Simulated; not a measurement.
# GeW: a trial structure relaxed, part 2 of 2

Where does this trial cell of GeW go when cell and atoms are let free?

DFT PBE, scalar-relativistic, plane waves, PAW. Earlier steps stand in the parts before.

**4. Relaxation on the finer mesh**

The end of the coarse run is made exact in the group found at a tolerance of 0.06 Å and reduced to its primitive cell.

input.yaml

```yaml
crystal:
  lattice:
    - [0.0, 2.8508893922, 2.8508893922]
    - [2.8508893922, 0.0, 2.8508893922]
    - [2.8508893922, 2.8508893922, 0.0]
  atoms:
    - { symbol: Ge, position: [0.25, 0.25, 0.25] }
    - { symbol: W, position: [0.0, 0.0, 0.0] }
basis:
  ecutwfc: 420
kpoints:
  mp_grid: { grid: [16, 16, 16] }
hamiltonian:
  xc: pbe
scf:
  occupations: { method: gaussian, width: 0.1 }
output:
  forces: true
  stress: true
  eigenvalues: true
  write_density: true
  write_potential: true
  elf: true
  volumetric_format: npy
relax:
  adjacent_minimum: "off"
  f_tol: 0.01
  max_steps: 80
  cell: { stress_tol: 0.05 }
```

The run is started by

```bash
$ dft run input.yaml --threads 1 --pin off --max-ram 2560MiB --backend cpu --events-out ev --progress --plain --runs-dir out
```

The program printed, shortened:

```text
Warning: RAYON_NUM_THREADS=1 ignored (pool sized by the plan → 1); use --threads N
[...]
Pseudopotentials: kind: paw
Pseudopotential: Ge, paw, valence charge 14, recommended cutoff 420 eV (normal), Ge.paw
Pseudopotential: W, paw, valence charge 14, recommended cutoff 420 eV (normal), W.paw
Functional definition: PBE
[...]
Crystal: 2 atoms, lattice volume = 46.342 Å³
Basis set: ecut = 420 eV, 893 PW (Γ), exchange–correlation on 54×54×54 points (8 copies of the dense FFT grid, shifted against one another)
Bands: 18, of which v1, the nominal top of the filled ones, is band 14 counted from 1 (13 counted from 0)
Symmetry: 24 space group operations
Space group: F-43m (ITA 216), of the structure as read, at distance tolerance 3.6e-5 Å
k-points: 145 of 4096 (time reversal used)
[...]
       -0.000310      -0.000000      -0.000000
       -0.000000      -0.000310      -0.000000
       -0.000000      -0.000000      -0.000310
  P = ⅓ Tr σ = -0.0003 GPa (-0.003 kbar)
--- Band table (eV; the first three rows and the last of 145) ---
  k-point 0: bands = ["-63.3696", "-27.6241", "-27.6241", "-27.6241", "-12.8780", "-12.8780", "-12.8780", "-12.8613", "-12.8613", "0.5894", "8.0050", "8.0050", "8.0050", "10.6552", "10.6552", "14.8738", "18.0870", "18.0870"]
[...]
--- Relaxed structure (3 steps of the walk, 3 accepted, 1 SCFs on fresh bases) ---
  F+E_penalty+E_count = -14676.56567003 eV   max|allowed force component| = 7.401e-17 eV/Å   (the final SCF, on the basis selected at the relaxed cell)
  cell:  # Å, volume = 46.4277 Å³
    - [-1.6305190505265893e-33, 2.8526528209843245, 2.8526528209843245]
    - [2.8526528209843245, 5.620832273787936e-34, 2.8526528209843245]
    - [2.8526528209843245, 2.8526528209843245, 5.046010616326913e-33]
  atoms:
    - { symbol: Ge, position: [0.25, 0.25, 0.25] }
    - { symbol: W, position: [-3.377770371689196e-34, 6.0799866690405525e-34, 6.0799866690405525e-34] }
```

It took 39 s on 1 thread of AMD EPYC 7R43 (Zen 3), shared host; peak memory 0.51 GiB.

Step by step:

```
step  E - E(step 1) (eV/cell)  largest force component (eV/Å)  pressure (GPa)  volume (Å³)
   1                   0.0000                          0.0000            0.19        46.34
   2                   0.0000                          0.0000           -0.06        46.46
   3                   0.0000                          0.0000            0.00        46.43
   4                  -0.0001                          0.0000            0.00        46.43
```

Step 1 is the start. Step 4 repeats the geometry before it on a plane-wave basis chosen anew for that cell, so its energy need not be comparable with the rows above.

Lengths and angles in the start's conventional setting:

|  | before | after | change |
| --- | --- | --- | --- |
| a (Å) | 5.702 | 5.705 | +0.1 % |
| b (Å) | 5.702 | 5.705 | +0.1 % |
| c (Å) | 5.702 | 5.705 | +0.1 % |
| volume (Å³/atom) | 23.17 | 23.21 | +0.2 % |
| shortest distance (Å) | 2.469 | 2.470 | +0.1 % |
| space group (0.01 Å) | F-43m | F-43m | same |

Forces and stress were held to the start's 24 operations: a distortion of lower symmetry was not tested.

The maps below are laid out on this run's own conventional cell (a, b, c = 5.705, 5.705, 5.705 Å).

Density in a lattice plane of the grid's cell (edges 5.71 and 5.71 Å, at 0.000 of the third edge), which holds W.

Ten even steps from ' ' (0.03 e/Å³) to '@' (5.05 e/Å³):
```
@@@@%%--..                              ..--%%@@
%%**==::                                  ::==**
::::..                                      ..::
                                                
                                                
                                                
                    ..::::::..                  
                  ::==**##**==::                
                ..--%%@@@@@@%%--..              
                ..==@@@@##@@@@==..              
                ..--%%@@@@@@%%--..              
                  ::==**%%**==::                
                    ..::::::..                  
                                                
                                                
                                                
::::..                                      ..::
##**==::                                  ::==**
@@@@%%--..                              ..--%%@@
##@@@@==..                              ..==@@@@
```
Columns run along the first of these edges and rows up along the second, over one cell in 24 and 20 even steps from the bottom left corner. Atoms in the plane (fractional): W at (0.00, 0.00), W at (0.50, 0.50).

ELF in the same plane.

Values, 12 rows by 12 columns:
```
0.61 0.65 0.23 0.26 0.22 0.09 0.04 0.09 0.22 0.26 0.23 0.65
0.28 0.23 0.34 0.48 0.39 0.22 0.13 0.22 0.39 0.48 0.34 0.23
0.16 0.26 0.48 0.55 0.48 0.26 0.16 0.26 0.48 0.55 0.48 0.26
0.13 0.22 0.39 0.48 0.34 0.23 0.28 0.23 0.34 0.48 0.39 0.22
0.04 0.09 0.22 0.26 0.23 0.65 0.61 0.65 0.23 0.26 0.22 0.09
0.02 0.04 0.13 0.16 0.28 0.61 0.00 0.61 0.28 0.16 0.13 0.04
0.04 0.09 0.22 0.26 0.23 0.65 0.61 0.65 0.23 0.26 0.22 0.09
0.13 0.22 0.39 0.48 0.34 0.23 0.28 0.23 0.34 0.48 0.39 0.22
0.16 0.26 0.48 0.55 0.48 0.26 0.16 0.26 0.48 0.55 0.48 0.26
0.28 0.23 0.34 0.48 0.39 0.22 0.13 0.22 0.39 0.48 0.34 0.23
0.61 0.65 0.23 0.26 0.22 0.09 0.04 0.09 0.22 0.26 0.23 0.65
0.00 0.61 0.28 0.16 0.13 0.04 0.02 0.04 0.13 0.16 0.28 0.61
```
Columns run along the first of these edges and rows up along the second, over one cell in 12 and 12 even steps from the bottom left corner. Atoms in the plane (fractional): W at (0.00, 0.00), W at (0.50, 0.50).

Both are smooth fields of the valence electrons: close to the nuclei they are not physical.

The highest ELF values outside the cores: 0.59 beside Ge, off the lines to its neighbours, 1.2 Å from Ge.

**5. Results**

What follows sums up all 2 parts. Changes of volume or cell count from the first structure of part 1.

```
                              quantity                                                                      value
symmetry at the end (tolerance 0.05 Å)                                                space group F-43m (No. 216)
                     conventional cell  a = 5.705 Å, b = 5.705 Å, c = 5.705 Å, α = 90.00°, β = 90.00°, γ = 90.00°
                                volume                                                              23.21 Å³/atom
              energy over the elements                                                              +1.62 eV/atom
                       gap on the mesh                                                               none (metal)
```

What this shows: The space group F-43m (No. 216) is kept, and the volume per atom grows by 21.3 % from the first guess. The formation energy is positive, so the separate elements lie lower. No finished test with a distortion of lower symmetry is shown, so the end may be a saddle point. Spin-orbit coupling is left out for W.
